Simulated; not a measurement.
# VSF3: one candidate of a structure search

The task: take a trial cell of VSF3 to zero force and stress.

Method: DFT PBE, scalar-relativistic, plane waves, PAW.

**1. The system as given**

It takes space group Pm-3m (No. 221, cubic). The conventional cell has a = 4.070 Å, b = 4.070 Å, c = 4.070 Å, α = 90.00°, β = 90.00°, γ = 90.00°. V (site symmetry m-3m) is surrounded by 12 F at 2.88 Å. Around S (site symmetry m-3m) lie 6 F at 2.03 Å. F (site symmetry 4/mmm) is surrounded by 2 S at 2.03 Å and 4 V at 2.88 Å and 8 F at 2.88 Å.

As a file:

```
V S F
1.0
     4.06995    0.00000    0.00000
     0.00000    4.06995    0.00000
     0.00000    0.00000    4.06995
V S F
1 1 3
Direct
  0.00000 0.00000 0.00000
  0.50000 0.50000 0.50000
  0.50000 0.50000 0.00000
  0.00000 0.50000 0.50000
  0.50000 0.00000 0.50000
```

A structure generator made this guess: species swapped into a database cell of NaNbO3 (Pm-3m, No. 221), with V on the Na sites, S on the Nb sites and F on the O sites. Lengths come from tabulated atomic sizes and are only a guess.

**2. The guess as it stands, on a coarse mesh**

input.yaml

```yaml
crystal:
  lattice:
    - [4.0699457, 0.0, 0.0]
    - [0.0, 4.0699457, 0.0]
    - [0.0, 0.0, 4.0699457]
  atoms:
    - { symbol: V, position: [0.0, 0.0, 0.0], spin: 2.0 }
    - { symbol: S, position: [0.5, 0.5, 0.5] }
    - { symbol: F, position: [0.5, 0.5, 0.0] }
    - { symbol: F, position: [0.0, 0.5, 0.5] }
    - { symbol: F, position: [0.5, 0.0, 0.5] }
basis:
  ecutwfc: 420
kpoints:
  mp_grid: { grid: [4, 4, 4] }
hamiltonian:
  xc: pbe
scf:
  occupations: { method: gaussian, width: 0.1 }
  lower_state_search: "off"
output:
  forces: true
  stress: true
  eigenvalues: true
  populations: true
magnetization:
  spin_polarized: true
```

Started as:

```
$ dft run input.yaml --threads 1 --pin off --max-ram 2048MiB --backend cpu --events-out ev --progress --plain --runs-dir out
```

Log, shortened:

```text
[...]
SCF converged after 26 iterations
Magnetization: 3.8648 μB (21.9324 up, 18.0676 down)
Absolute magnetization: 3.9467 μB (∫|ρ↑−ρ↓|, with the PAW one-centre terms)
Spin contamination: 0.1269 ħ² per cell (⟨S²⟩ above its minimum at these occupations)
Per-site moments (μB) at R_I (Å): [(3.273552278244514, 1.18712805895655), (-0.02520675031369565, 0.8394263006250001), (0.021399647319645804, 0.8394263006250001), (0.02139964731964574, 0.8394263006250001), (0.021399647319645762, 0.8394263006250001)]
Free energy (F): -6231.669172 eV
[...]
E sigma→0 (E₀):  -6231.645725 eV
Entropy (-TS):   -0.046894 eV (-9.379 meV/atom)
Fermi energy:    8.498226 eV
[...]
--- Forces (eV/Å), atoms counted from 1 ---
  atom   1  V     -0.00000000    -0.00000000    -0.00000000
  atom   2  S      0.00000000    -0.00000000     0.00000000
  atom   3  F      0.00000000     0.00000000    -0.00000000
  atom   4  F      0.00000000    -0.00000000     0.00000000
  atom   5  F     -0.00000000    -0.00000000     0.00000000
[...]
--- Stress (GPa, compression-positive) ---
       14.376009       0.000000       0.000000
        0.000000      14.376009      -0.000000
        0.000000      -0.000000      14.376009
  P = ⅓ Tr σ = 14.3760 GPa (143.760 kbar)
--- Band table (eV; the first three rows and the last of 20) ---
  k-point 0 ↑: bands = ["-56.2367", "-30.1926", "-30.1926", "-30.1926", "-17.9276", "-16.9024", "-16.9024", "-4.0184", "-1.8195", "-1.8195", "-1.8195", "1.9872", "1.9872", "1.9872", "2.0216", "2.0216", "2.0216", "7.3803", "7.5301", "7.5301", "8.3196", "8.3196", "8.3196", "10.7236", [...]
--- Löwdin populations: 5 sites ---
  site symbol       q [e]    m [muB]
     0      V     12.1669     3.8207
     1      S      5.2653    -0.0298
     2      F      7.4603     0.0183
     3      F      7.4603     0.0183
     4      F      7.4603     0.0183
  spilling = 0.004670 (of n_electrons = 40.000000)
```

Wall time 3.8 s (1 thread of Intel Xeon Platinum 8488C (Sapphire Rapids), shared host); peak memory 0.39 GiB.

Per atom:

| atom | moment in the atom's sphere (μB) | Löwdin electrons |
| --- | --- | --- |
| V1 | 3.27 | 12.17 |
| S2 | -0.03 | 5.27 |
| F3 | 0.02 | 7.46 |
| F4 | 0.02 | 7.46 |
| F5 | 0.02 | 7.46 |

The Löwdin counts miss 0.19 of the 40 electrons, which the atomic orbitals do not span, so they are no charges.

Read-out: pressure 14.4 GPa, largest force 0.00 eV/Å, gap on this mesh none (metal). A guess like this is first relaxed loosely on the coarse mesh.

**3. A loose first relaxation**

Edit input.yaml of step 2 so:

```diff
@@ -27 +27,6 @@
   spin_polarized: true
+relax:
+  adjacent_minimum: "off"
+  f_tol: 0.04
+  max_steps: 70
+  cell: { stress_tol: 0.4 }
```

Started as:

```
$ dft run input.yaml --threads 1 --pin off --max-ram 2048MiB --backend cpu --events-out ev --progress --plain --runs-dir out
```

Log:

```text
Warning: RAYON_NUM_THREADS=1 ignored (pool sized by the plan → 1); use --threads N
Engine: dft, x86_64-unknown-linux-gnu
Pseudopotentials: kind: paw
Pseudopotential: V, paw, valence charge 13, recommended cutoff 420 eV (normal), V.paw
Pseudopotential: S, paw, valence charge 6, recommended cutoff 420 eV (normal), S.paw
Pseudopotential: F, paw, valence charge 7, recommended cutoff 420 eV (normal), F.paw
Functional definition: PBE
  parameter kappa = 0.804
  parameter beta = 0.06672455060314922
  exchange = pbe_x(kappa = kappa, mu = beta*pi^2/3)
  correlation = pbe_c(beta = beta)
Crystal: 5 atoms, lattice volume = 67.416 Å³
Basis set: ecut = 420 eV, 1357 PW (Γ), exchange–correlation on 60×60×60 points (8 copies of the dense FFT grid, shifted against one another)
Bands: 26, of which v1, the nominal top of the filled ones, is band 20 counted from 1 (19 counted from 0)
Symmetry: 48 space group operations
Space group: Pm-3m (ITA 221), of the structure as read, at distance tolerance 4.1e-5 Å
Magnetic group: BNS 221.92 (UNI 1594), of the structure as read, at distance tolerance 4.1e-5 Å
k-points: 10 of 64
Non-local potential: V, projectors of the file, l = 0: 3, l = 1: 2, l = 2: 3, l = 3: 1
Non-local potential: S, projectors of the file, l = 0: 2, l = 1: 2, l = 2: 2
Non-local potential: F, projectors of the file, l = 0: 2, l = 1: 2, l = 2: 1
PAW form: soft (Blöchl's): semilocal exchange-correlation on the pseudo side does not see the compensation charge
PAW one-centre angular grid: V, 590 points (default); XC on 64 Gauss nodes
PAW one-centre angular grid: S, 110 points (default); XC on 64 Gauss nodes
PAW one-centre angular grid: F, 110 points (default); XC on 64 Gauss nodes
Initial density: superposition of atomic densities (chi_scale 0.1, normalization cell, long waves kept (reshape's long-wave potential 0.06 eV rms))
Starting moments: Σ|m| = 2 μB on 1 of 5 sites
Initial wavefunctions: pseudopotential atomic-orbital guess
Functional: x = pbe(κ = 0.804, μ = 0.2195149727645171), c = pbe(β = 0.06672455060314922)
SCF iter   1: F=—  HF=-6271.354374 eV  |F-HF|=—  |Δ(HF+E_count)|=         —  Δρ=4.21e-1 (↑2.94e-1 ↓4.21e-1)  dr2=5.00e2  dr2_m=3.07e0  M=0.336 μB ∫|m|=0.407 μB  β_m=0.30  ethr=3.10e-3  ⟨swp⟩=5.0  Hψ=1971  notcnv=0
preconditioner: auto → Kerker (q_TF=auto, 2.501 Å⁻¹)  [metal: Δε(μ)=0.029 eV  Ē_g=9.932 eV  σ=0.100 eV  W_gap=0.16  n_scr=18 (ndim 8)  ℏωp=25.6 eV  f_vac=0.000  D(μ)=9.94/eV (n_scr^D=170)]
spin=Collinear: Kerker preconditioning applied to the charge; magnetization (m = ρ↑ − ρ↓) channel mixes plain (no charge-response kernel on spin).
SCF iter   2: F=—  HF=-6240.135593 eV  |F-HF|=—  |Δ(HF+E_count)|=    3.12e1  Δρ=2.24e-1 (↑2.24e-1 ↓1.46e-1)  dr2=1.11e2  dr2_m=1.45e0  M=0.356 μB ∫|m|=0.356 μB  β_m=0.30  ethr=3.10e-3  ⟨swp⟩=4.8  Hψ=1599  notcnv=0  defer=13
SCF iter   3: F=—  HF=-6231.137957 eV  |F-HF|=—  |Δ(HF+E_count)|=    9.00e0  Δρ=1.06e-1 (↑1.06e-1 ↓8.42e-2)  dr2=5.54e0  dr2_m=4.88e0  M=4.124 μB ∫|m|=4.124 μB  β_m=1.00  ethr=3.10e-3  ⟨swp⟩=3.5  Hψ=1278  notcnv=0  defer=18
SCF iter   4: F=—  HF=-6231.456902 eV  |F-HF|=—  |Δ(HF+E_count)|=   3.19e-1  Δρ=4.67e-2 (↑4.67e-2 ↓2.31e-2)  dr2=5.52e0  dr2_m=2.35e-1  M=4.501 μB ∫|m|=4.557 μB  β_m=1.00  ethr=3.10e-3  ⟨swp⟩=2.8  Hψ=925  notcnv=0  defer=10
SCF iter   5: F=—  HF=-6235.790589 eV  |F-HF|=—  |Δ(HF+E_count)|=    4.33e0  Δρ=2.23e-1 (↑2.23e-1 ↓5.71e-2)  dr2=6.99e1  dr2_m=7.69e0  M=1.221 μB ∫|m|=1.225 μB  β_m=0.30  ethr=3.10e-3  ⟨swp⟩=3.5  Hψ=1341  notcnv=0  defer=30
SCF iter   6: F=—  HF=-6231.309386 eV  |F-HF|=—  |Δ(HF+E_count)|=    4.48e0  Δρ=4.85e-2 (↑4.85e-2 ↓2.25e-2)  dr2=2.25e0  dr2_m=5.89e-1  M=4.496 μB ∫|m|=4.496 μB  β_m=1.00  ethr=3.10e-3  ⟨swp⟩=3.0  Hψ=1153  notcnv=0  defer=11
SCF iter   7: F=—  HF=-6231.399315 eV  |F-HF|=—  |Δ(HF+E_count)|=   8.99e-2  Δρ=7.09e-2 (↑7.09e-2 ↓2.12e-2)  dr2=4.87e0  dr2_m=9.54e-1  M=3.285 μB ∫|m|=3.288 μB  β_m=0.30  ethr=3.10e-3  ⟨swp⟩=2.5  Hψ=889  notcnv=0  defer=16
SCF iter   8: F=—  HF=-6231.541578 eV  |F-HF|=—  |Δ(HF+E_count)|=   1.42e-1  Δρ=3.25e-2 (↑3.25e-2 ↓9.23e-3)  dr2=1.79e0  dr2_m=1.37e-1  M=4.497 μB ∫|m|=4.497 μB  β_m=1.00  ethr=3.10e-3  ⟨swp⟩=2.4  Hψ=763  notcnv=0  defer=12
SCF iter   9: F=—  HF=-6231.511352 eV  |F-HF|=—  |Δ(HF+E_count)|=   3.02e-2  Δρ=2.15e-2 (↑2.15e-2 ↓1.16e-2)  dr2=1.34e-1  dr2_m=1.61e-1  M=3.863 μB ∫|m|=3.866 μB  β_m=0.30  ethr=3.10e-3  ⟨swp⟩=2.0  Hψ=700  notcnv=0  defer=16
SCF iter  10: F=—  HF=-6231.701357 eV  |F-HF|=—  |Δ(HF+E_count)|=   1.90e-1  Δρ=6.11e-2 (↑6.11e-2 ↓1.62e-2)  dr2=4.56e0  dr2_m=6.61e-1  M=3.298 μB ∫|m|=3.301 μB  β_m=0.30  ethr=3.35e-4  ⟨swp⟩=2.2  Hψ=712  notcnv=0  defer=18
SCF iter  11: F=—  HF=-6231.620550 eV  |F-HF|=—  |Δ(HF+E_count)|=   8.08e-2  Δρ=1.52e-2 (↑1.52e-2 ↓4.27e-3)  dr2=2.57e-1  dr2_m=4.51e-2  M=4.181 μB ∫|m|=4.181 μB  β_m=1.00  ethr=3.35e-4  ⟨swp⟩=2.5  Hψ=697  notcnv=0  defer=18
SCF iter  12: F=—  HF=-6231.632508 eV  |F-HF|=—  |Δ(HF+E_count)|=   1.20e-2  Δρ=7.75e-3 (↑7.75e-3 ↓5.35e-3)  dr2=2.12e-1  dr2_m=1.16e-3  M=4.170 μB ∫|m|=4.170 μB  β_m=1.00  ethr=3.35e-4  ⟨swp⟩=1.7  Hψ=618  notcnv=0  defer=17
SCF iter  13: F=—  HF=-6231.662890 eV  |F-HF|=—  |Δ(HF+E_count)|=   3.04e-2  Δρ=2.20e-2 (↑2.20e-2 ↓8.04e-3)  dr2=5.13e-1  dr2_m=1.05e-1  M=3.665 μB ∫|m|=3.712 μB  β_m=0.30  ethr=3.35e-4  ⟨swp⟩=1.9  Hψ=571  notcnv=0  defer=16
SCF iter  14: F=—  HF=-6231.661791 eV  |F-HF|=—  |Δ(HF+E_count)|=   1.10e-3  Δρ=1.02e-2 (↑1.02e-2 ↓4.58e-3)  dr2=1.63e-1  dr2_m=1.91e-2  M=3.754 μB ∫|m|=3.807 μB  β_m=1.00  ethr=3.35e-4  ⟨swp⟩=1.2  Hψ=556  notcnv=0  defer=16
SCF iter  15: F=—  HF=-6231.665377 eV  |F-HF|=—  |Δ(HF+E_count)|=   3.59e-3  Δρ=5.47e-3 (↑2.27e-3 ↓5.47e-3)  dr2=6.87e-2  dr2_m=1.96e-3  M=3.751 μB ∫|m|=3.860 μB  β_m=1.00  ethr=3.35e-4  ⟨swp⟩=1.1  Hψ=531  notcnv=0  defer=16
SCF iter  16: F=—  HF=-6231.667540 eV  |F-HF|=—  |Δ(HF+E_count)|=   2.16e-3  Δρ=1.27e-2 (↑1.27e-2 ↓5.02e-3)  dr2=1.35e-1  dr2_m=3.85e-2  M=4.021 μB ∫|m|=4.058 μB  β_m=1.00  ethr=1.72e-4  ⟨swp⟩=1.9  Hψ=557  notcnv=0  defer=16
SCF iter  17: F=—  HF=-6231.664747 eV  |F-HF|=—  |Δ(HF+E_count)|=   2.79e-3  Δρ=3.73e-3 (↑2.88e-3 ↓3.73e-3)  dr2=5.29e-2  dr2_m=1.58e-4  M=3.997 μB ∫|m|=4.016 μB  β_m=0.30  ethr=1.72e-4  ⟨swp⟩=1.6  Hψ=600  notcnv=0  defer=16
Mixer restart at iter 17: flushing history
spin-set hold released at iteration 17 (site moments' squared step at or under half its running peak, from the soft ceiling on): the magnetisation degrees of freedom join the quasi-Newton model from the next iteration; the mixer history was flushed
SCF iter  18: F=—  HF=-6231.671431 eV  |F-HF|=—  |Δ(HF+E_count)|=   6.68e-3  Δρ=1.39e-2 (↑1.39e-2 ↓5.06e-3)  dr2=1.81e-1  dr2_m=4.27e-2  M=3.706 μB ∫|m|=3.820 μB  β_m=0.14  ethr=1.32e-4  ⟨swp⟩=2.1  Hψ=604  notcnv=0  defer=16  recentre
SCF iter  19: F=—  HF=-6231.665266 eV  |F-HF|=—  |Δ(HF+E_count)|=   6.16e-3  Δρ=2.77e-3 (↑8.36e-4 ↓2.77e-3)  dr2=8.91e-3  dr2_m=1.48e-3  M=3.933 μB ∫|m|=3.973 μB  β_m=0.14  ethr=1.32e-4  ⟨swp⟩=1.6  Hψ=576  notcnv=0  defer=16
SCF iter  20: F=—  HF=-6231.667514 eV  |F-HF|=—  |Δ(HF+E_count)|=   2.25e-3  Δρ=2.60e-3 (↑2.60e-3 ↓1.83e-3)  dr2=8.72e-4  dr2_m=2.94e-3  M=3.873 μB ∫|m|=3.936 μB  β_m=0.26  ethr=2.23e-5  ⟨swp⟩=1.0  Hψ=553  notcnv=0  defer=16
SCF iter  21: F=—  HF=-6231.669133 eV  |F-HF|=—  |Δ(HF+E_count)|=   1.62e-3  Δρ=5.31e-4 (↑5.31e-4 ↓3.41e-4)  dr2=8.95e-5  dr2_m=1.05e-4  M=3.871 μB ∫|m|=3.942 μB  β_m=0.38  ethr=2.18e-6  ⟨swp⟩=2.0  Hψ=743  notcnv=0  defer=16
SCF iter  22: F=—  HF=-6231.669189 eV  |F-HF|=—  |Δ(HF+E_count)|=   5.65e-5  Δρ=1.40e-4 (↑1.40e-4 ↓8.52e-5)  dr2=3.95e-6  dr2_m=6.15e-6  M=3.872 μB ∫|m|=3.945 μB  β_m=0.69  ethr=2.24e-7  ⟨swp⟩=1.5  Hψ=585  notcnv=0  defer=16
SCF iter  23: F=—  HF=-6231.669171 eV  |F-HF|=—  |Δ(HF+E_count)|=   1.80e-5  Δρ=1.51e-4 (↑1.51e-4 ↓2.44e-5)  dr2=2.56e-5  dr2_m=3.20e-6  M=3.870 μB ∫|m|=3.948 μB  β_m=0.69  ethr=9.88e-9  ⟨swp⟩=2.1  Hψ=898  notcnv=0  defer=16
SCF iter  24: F=—  HF=-6231.669172 eV  |F-HF|=—  |Δ(HF+E_count)|=   3.27e-7  Δρ=2.05e-5 (↑1.85e-5 ↓2.05e-5)  dr2=2.54e-7  dr2_m=1.43e-7  M=3.866 μB ∫|m|=3.947 μB  β_m=0.71  ethr=9.88e-9  ⟨swp⟩=2.6  Hψ=790  notcnv=0  defer=16
SCF iter  25: F=—  HF=-6231.669172 eV  |F-HF|=—  |Δ(HF+E_count)|=   2.52e-7  Δρ=4.08e-5 (↑4.08e-5 ↓1.77e-5)  dr2=2.39e-6  dr2_m=3.06e-7  M=3.864 μB ∫|m|=3.946 μB  β_m=0.71  ethr=6.35e-10  ⟨swp⟩=2.0  Hψ=822  notcnv=0  defer=16
SCF iter  26: F=-6231.669172 eV  HF=-6231.669172 eV  |F-HF|=1.89e-8  |Δ(HF+E_count)|=   5.15e-8  Δρ=4.50e-6 (↑4.50e-6 ↓2.34e-6)  dr2=2.63e-8  dr2_m=3.45e-9  M=3.865 μB ∫|m|=3.947 μB  ethr=2.50e-10  ⟨swp⟩=4.5  Hψ=1881  notcnv=0
SCF 1 converged in 26 iterations: F = -6231.669172 eV  dr2 = 2.63e-8
relax step   1: F+E_penalty+E_count = -6231.66917195 eV  Δ(F+E_penalty+E_count) = +0.000e0 eV  max|allowed force component| = 2.616e-29 eV/Å  Δτ_max = 0.0000 Å  P = +14.376 GPa  Ω = 67.416 Å³  (26 SCF iters, dr2 threshold 1.00e-7 eV, accepted)
[... from here on, the SCF cycles and remarks between the steps are left out ...]
relax step   2: F+E_penalty+E_count = -6232.03687944 eV  Δ(F+E_penalty+E_count) = -3.677e-1 eV  max|allowed force component| = 1.178e-29 eV/Å  Δτ_max = 0.0000 Å  P = +3.669 GPa  Ω = 74.626 Å³  energy of the carried Pulay correction = -2.324e-2 eV  (17 SCF iters, dr2 threshold 5.00e-7 eV, accepted)
relax step   3: F+E_penalty+E_count = -6232.06359971 eV  Δ(F+E_penalty+E_count) = -2.672e-2 eV  max|allowed force component| = 1.242e-29 eV/Å  Δτ_max = 0.0000 Å  P = +0.380 GPa  Ω = 77.462 Å³  energy of the carried Pulay correction = -3.175e-2 eV  (15 SCF iters, dr2 threshold 5.00e-7 eV, accepted)
relax step   4: F+E_penalty+E_count = -6232.14131488 eV  Δ(F+E_penalty+E_count) = -7.772e-2 eV  max|allowed force component| = 3.760e-30 eV/Å  Δτ_max = 0.0000 Å  P = +2.077 GPa  Ω = 77.462 Å³  stress off target by 2.08e0 GPa  SCF on the basis re-selected at this cell (its energy is not comparable with the rows above)  (12 SCF iters)
relax step   5: F+E_penalty+E_count = -6232.15033438 eV  Δ(F+E_penalty+E_count) = -9.019e-3 eV  max|allowed force component| = 1.821e-29 eV/Å  Δτ_max = 0.0000 Å  P = +0.547 GPa  Ω = 79.342 Å³  energy of the carried Pulay correction = -6.186e-3 eV  (15 SCF iters, dr2 threshold 5.00e-7 eV, accepted)
relax step   6: F+E_penalty+E_count = -6232.14872206 eV  Δ(F+E_penalty+E_count) = +1.612e-3 eV  max|allowed force component| = 4.253e-30 eV/Å  Δτ_max = 0.0000 Å  P = -0.012 GPa  Ω = 80.093 Å³  energy of the carried Pulay correction = -9.041e-3 eV  (11 SCF iters, dr2 threshold 5.00e-7 eV, accepted)
relax step   7: F+E_penalty+E_count = -6232.15814673 eV  Δ(F+E_penalty+E_count) = -9.425e-3 eV  max|allowed force component| = 3.642e-30 eV/Å  Δτ_max = 0.0000 Å  P = +0.045 GPa  Ω = 80.093 Å³  stress off target by 4.45e-2 GPa  SCF on the basis re-selected at this cell (its energy is not comparable with the rows above)  (6 SCF iters)
basis re-selected at this cell: Δ(F+E_penalty+E_count) = -9.425e-3 eV, ΔP = +0.057 GPa vs the last step (what re-selecting the basis moved, of the pressure what is left beyond the Pulay correction that the steps carried, after the strain that the cell walked since its last selection, with what the two solves' SCF thresholds leave and, on support functions, any second-order correction that the steps lacked; it is no measure of the basis error at this ecutwfc). This SCF's stress stands 4.45e-2 GPa from its target on what of the cell is left free (relax.cell.stress_tol is 4.00e-1 GPa) and its largest allowed force component is 3.64e-30 eV/Å (relax.f_tol is 4.00e-2 eV/Å): within both
SCF converged after 6 iterations
Magnetization: 3.5870 μB (21.7935 up, 18.2065 down)
Absolute magnetization: 3.8900 μB (∫|ρ↑−ρ↓|, with the PAW one-centre terms)
Spin contamination: 0.2292 ħ² per cell (⟨S²⟩ above its minimum at these occupations)
Per-site moments (μB) at R_I (Å): [(3.300052376722797, 1.2573039083363806), (-0.09403653247790754, 0.889048119597004), (0.001634449971259615, 0.889048119597004), (0.0016344499712592994, 0.889048119597004), (0.0016344499712589488, 0.889048119597004)]
Free energy (F): -6232.158147 eV
Harris-Foulkes:  -6232.158147 eV  (|F-HF|=1.34e-8)
Internal energy: -6232.096659 eV  (E = F + TS)
E sigma→0 (E₀):  -6232.127403 eV
Entropy (-TS):   -0.061487 eV (-12.297 meV/atom)
Fermi energy:    5.957364 eV
--- Per-component energies (eV) ---
  E_band       = -393.971395
  E_kinetic    = 1050.187109
  E_local      = -3268.446318  (includes V_loc(G=0)·N_el)
  E_nonlocal   = 216.285133
  E_hartree    = 1283.280421
  E_xc         = -458.894836
  E_vxc        = -548.705454  (∫ρ·V_xc dr)
  E_paw        = -2319.717667  (= ΣΔE_a)
  E_vpaw       = -409.860715  (= ΣTr[D̂ρ^β])
  E_aug_tail   = 0.006250  (compensation charges beyond the density's cutoff)
  E_ewald      = -2734.796752
  E_smearing   = -0.061487  (= −TS)
  E_closure    = 0.000000  (closes the sum)
  Σ components = -6232.158147   (vs F -6232.158147, Δ=0.00e0)
--- Forces (eV/Å), atoms counted from 1 ---
  atom   1  V      0.00000000    -0.00000000    -0.00000000
  atom   2  S      0.00000000    -0.00000000     0.00000000
  atom   3  F     -0.00000000     0.00000000     0.00000000
  atom   4  F      0.00000000     0.00000000    -0.00000000
  atom   5  F      0.00000000     0.00000000     0.00000000
  max |Σ_I F_I| component: 5.46e-30 eV/Å
--- Stress (GPa, compression-positive) ---
        0.044530       0.000000      -0.000000
        0.000000       0.044530       0.000000
       -0.000000       0.000000       0.044530
  P = ⅓ Tr σ = 0.0445 GPa (0.445 kbar)
--- Band table (eV; the first three rows and the last of 20) ---
  k-point 0 ↑: bands = ["-58.8682", "-32.8078", "-32.8078", "-32.8078", "-18.6920", "-18.0511", "-18.0511", "-6.2915", "-2.3952", "-2.3952", "-2.3952", "0.7291", "0.7291", "0.7291", "0.7687", "0.7687", "0.7687", "5.1902", "5.1902", "5.2551", "5.8611", "5.8611", "5.8611", "7.7783", "7.7783", "7.7783"]
[... 3 lines left out ...]
--- Relaxed structure (5 steps of the walk, 5 accepted, 2 SCFs on fresh bases) ---
  F+E_penalty+E_count = -6232.15814673 eV   max|allowed force component| = 3.642e-30 eV/Å   (the final SCF, on the basis selected at the relaxed cell)
  cell:  # Å, volume = 80.0929 Å³
    - [4.31053633744002, 4.2129717533470784e-35, 9.950638046000717e-34]
    - [4.2129717533470784e-35, 4.31053633744002, -6.419766481290786e-35]
    - [9.950638046000717e-34, -6.419766481290786e-35, 4.31053633744002]
  atoms:
    - { symbol: V, position: [1.324981766780793e-34, -1.1633024440439191e-35, -1.1041514723147192e-35] }
    - { symbol: S, position: [0.5, 0.5, 0.5] }
    - { symbol: F, position: [0.5, 0.5, 1.7745291519237642e-36] }
    - { symbol: F, position: [-9.464155477027531e-36, 0.5, 0.5] }
    - { symbol: F, position: [0.5, 2.168868963510879e-36, 0.5] }
--- Löwdin populations: 5 sites ---
  site symbol       q [e]    m [muB]
     0      V     12.0199     3.7182
     1      S      5.3667    -0.1409
     2      F      7.4842     0.0004
     3      F      7.4842     0.0004
     4      F      7.4842     0.0004
  spilling = 0.004022 (of n_electrons = 40.000000)
```

Wall time 21 s (1 thread of Intel Xeon Platinum 8488C (Sapphire Rapids), shared host); peak memory 0.41 GiB.

Step by step:

| step | energy from step 1 (eV/cell) | largest force component (eV/Å) | pressure (GPa) | volume (Å³) |
| --- | --- | --- | --- | --- |
| 1 | 0.0000 | 0.0000 | 14.38 | 67.42 |
| 2 | -0.3677 | 0.0000 | 3.67 | 74.63 |
| 3 | -0.3944 | 0.0000 | 0.38 | 77.46 |
| 4 | -0.4721 | 0.0000 | 2.08 | 77.46 |
| 5 | -0.4812 | 0.0000 | 0.55 | 79.34 |
| 6 | -0.4796 | 0.0000 | -0.01 | 80.09 |
| 7 | -0.4890 | 0.0000 | 0.04 | 80.09 |

Step 1 is the start. Steps 4, 7 each repeat the geometry before them on a plane-wave basis chosen anew, so the energy can jump there without any move. The walk judges its steps with a correction for the finite basis (Pulay term) that this column leaves out, so accepted steps can climb here and lower ones be refused.

|  | before | after | change |
| --- | --- | --- | --- |
| a (Å) | 4.070 | 4.311 | +5.9 % |
| b (Å) | 4.070 | 4.311 | +5.9 % |
| c (Å) | 4.070 | 4.311 | +5.9 % |
| volume (Å³/atom) | 13.48 | 16.02 | +18.8 % |
| shortest distance (Å) | 2.035 | 2.155 | +5.9 % |
| space group (0.01 Å) | Pm-3m | Pm-3m | same |


The run keeps the 48 symmetry operations of the start, so it could not have lowered the symmetry.

By site:

| atom | moment in the atom's sphere (μB) | Löwdin electrons |
| --- | --- | --- |
| V1 | 3.30 | 12.02 |
| S2 | -0.09 | 5.37 |
| F3 | 0.00 | 7.48 |
| F4 | 0.00 | 7.48 |
| F5 | 0.00 | 7.48 |

The Löwdin counts miss 0.16 of the 40 electrons, which the atomic orbitals do not span, so they are no charges.

(Part 1 of 2 ends here.)
